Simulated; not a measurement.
# SrAlO: what a guessed cell relaxes into

Where does this trial cell of SrAlO go when cell and atoms are let free?

Method: DFT PBE, scalar-relativistic, plane waves, PAW.

**1. The structure to begin with**

The structure is hexagonal, space group P6_3/mmc (No. 194). The conventional cell has a = 4.384 Å, b = 4.384 Å, c = 6.773 Å, α = 90.00°, β = 90.00°, γ = 120.00°. Sr (site symmetry -3m) is surrounded by 6 Al at 3.05 Å and 6 O at 3.05 Å and 2 Sr at 3.39 Å. Al (site symmetry -6m2) has 3 O at 2.53 Å as nearest neighbours. O (site symmetry -6m2) is surrounded by 3 Al at 2.53 Å and 6 Sr at 3.05 Å.

As a file:

```xyz
6
Lattice="4.3838 0.0000 0.0000 -2.1919 3.7965 0.0000 0.0000 0.0000 6.7734" Properties=species:S:1:pos:R:3 pbc="T T T"
Sr    0.0000    0.0000    3.3867
Sr    0.0000    0.0000    0.0000
Al    2.1919    1.2655    5.0800
Al    0.0000    2.5310    1.6933
O     2.1919    1.2655    1.6933
O     0.0000    2.5310    5.0800
```

A structure generator made this guess: species swapped into a database cell of CeZnIn (P6_3/mmc, No. 194), with Sr on the Ce sites, O on the Zn sites and Al on the In sites. The dimensions are guesses.

**2. A first look at the guess**

Contents of input.yaml:

```yaml
crystal:
  lattice:
    - [4.38383687, 0.0, 0.0]
    - [-2.19191844, 3.7965141, 0.0]
    - [0.0, 0.0, 6.77337658]
  atoms:
    - { symbol: Sr, position: [0.0, 0.0, 0.5] }
    - { symbol: Sr, position: [0.0, 0.0, 0.0] }
    - { symbol: Al, position: [0.66666667, 0.33333333, 0.75] }
    - { symbol: Al, position: [0.33333333, 0.66666667, 0.25] }
    - { symbol: O, position: [0.66666667, 0.33333333, 0.25] }
    - { symbol: O, position: [0.33333333, 0.66666667, 0.75] }
basis:
  ecutwfc: 420
kpoints:
  mp_grid: { grid: [6, 6, 4] }
hamiltonian:
  xc: pbe
scf:
  occupations: { method: gaussian, width: 0.1 }
  lower_state_search: "off"
output:
  forces: true
  stress: true
  eigenvalues: true
```

Command:

```bash
dft run input.yaml --threads 1 --pin off --max-ram 2560MiB --backend cpu --events-out ev --progress --plain --runs-dir out
```

What it wrote (excerpt; [...] marks lines left out):

```text
Warning: RAYON_NUM_THREADS=1 ignored (pool sized by the plan → 1); use --threads N
[...]
Pseudopotentials: kind: paw
Pseudopotential: Sr, paw, valence charge 10, recommended cutoff 420 eV (normal), Sr.paw
Pseudopotential: Al, paw, valence charge 3, recommended cutoff 420 eV (normal), Al.paw
Pseudopotential: O, paw, valence charge 6, recommended cutoff 420 eV (normal), O.paw
Functional definition: PBE
[...]
Crystal: 6 atoms, lattice volume = 112.731 Å³
Basis set: ecut = 420 eV, 2213 PW (Γ), exchange–correlation on 60×60×96 points (8 copies of the dense FFT grid, shifted against one another)
Bands: 25, of which v1, the nominal top of the filled ones, is band 19 counted from 1 (18 counted from 0)
Symmetry: 24 space group operations
[...]
SCF converged after 6 iterations
Free energy (F): -9295.235636 eV
[...]
E sigma→0 (E₀):  -9295.217944 eV
Entropy (-TS):   -0.035384 eV (-5.897 meV/atom)
Fermi energy:    8.778320 eV
[...]
--- Forces (eV/Å), atoms counted from 1 ---
  atom   1  Sr    -0.00000000    -0.00000000     0.00000000
  atom   2  Sr     0.00000000     0.00000000     0.00000000
  atom   3  Al     0.00000000     0.00000000     0.00000000
  atom   4  Al    -0.00000000    -0.00000000     0.00000000
  atom   5  O     -0.00000000    -0.00000000     0.00000000
  atom   6  O      0.00000000     0.00000000     0.00000000
[...]
--- Stress (GPa, compression-positive) ---
       -1.250105      -0.000000       0.000000
       -0.000000      -1.250105       0.000000
        0.000000       0.000000      14.821304
  P = ⅓ Tr σ = 4.1070 GPa (41.070 kbar)
--- Band table (eV; the first three rows and the last of 21) ---
[... band rows left out ...]
[...]
```

It took 5.5 s on 1 thread of Intel Xeon at 2.70GHz, shared host; peak memory 0.38 GiB.

From the probe: pressure 4.1 GPa, largest force 0.00 eV/Å, gap on this mesh none (metal). A guess like this is first relaxed loosely on the coarse mesh.

**3. Spin check on a coarse mesh**

Changes to input.yaml since step 2:

```diff
@@ -10,4 +10,4 @@
     - { symbol: Al, position: [0.33333333, 0.66666667, 0.25] }
-    - { symbol: O, position: [0.66666667, 0.33333333, 0.25] }
-    - { symbol: O, position: [0.33333333, 0.66666667, 0.75] }
+    - { symbol: O, position: [0.66666667, 0.33333333, 0.25], spin: 1.0 }
+    - { symbol: O, position: [0.33333333, 0.66666667, 0.75], spin: 1.0 }
 basis:
@@ -25 +25,4 @@
   eigenvalues: true
+  populations: true
+magnetization:
+  spin_polarized: true
```

Command:

```bash
dft run input.yaml --threads 1 --pin off --max-ram 2560MiB --backend cpu --events-out ev --progress --plain --runs-dir out
```

What it wrote (excerpt; [...] marks lines left out):

```text
[...]
SCF converged after 22 iterations
Magnetization: 0.7024 μB (19.3512 up, 18.6488 down)
Absolute magnetization: 0.7024 μB (∫|ρ↑−ρ↓|, with the PAW one-centre terms)
Spin contamination: 0.0012 ħ² per cell (⟨S²⟩ above its minimum at these occupations)
[...]
        0.000000       0.000000      14.664586
  P = ⅓ Tr σ = 4.1534 GPa (41.534 kbar)
--- Band table (eV; the first three rows and the last of 42) ---
[... band rows left out ...]
[...]
--- Löwdin populations: 6 sites ---
  site symbol       q [e]    m [muB]
     0     Sr      8.2616     0.0239
     1     Sr      8.2616     0.0239
     2     Al      3.4669     0.2109
     3     Al      3.4669     0.2109
     4      O      6.8421     0.0410
     5      O      6.8421     0.0410
  spilling = 0.022595 (of n_electrons = 38.000000)
```

Run time: 25 s. Hardware: 1 thread of Intel Xeon at 2.70GHz, shared host; peak memory 0.44 GiB.

By site:

```csv
atom,moment in the atom's sphere (μB),Löwdin electrons
Sr1,0.07,8.26
Sr2,0.07,8.26
Al3,0.05,3.47
Al4,0.05,3.47
O5,0.04,6.84
O6,0.04,6.84
```

The Löwdin counts miss 0.86 of the 38 electrons, which the atomic orbitals do not span, so they are no charges.

The same cell is solved with trial moments on O. The largest site moment that stays is 0.07 μB and the cell's total 0.70 μB. The workflow keeps spin only above 0.25 μB on a site, so the next run goes without spin, although a moment survived, so a magnetic state may lie a little lower.

(Continued in part 2 of 3.)
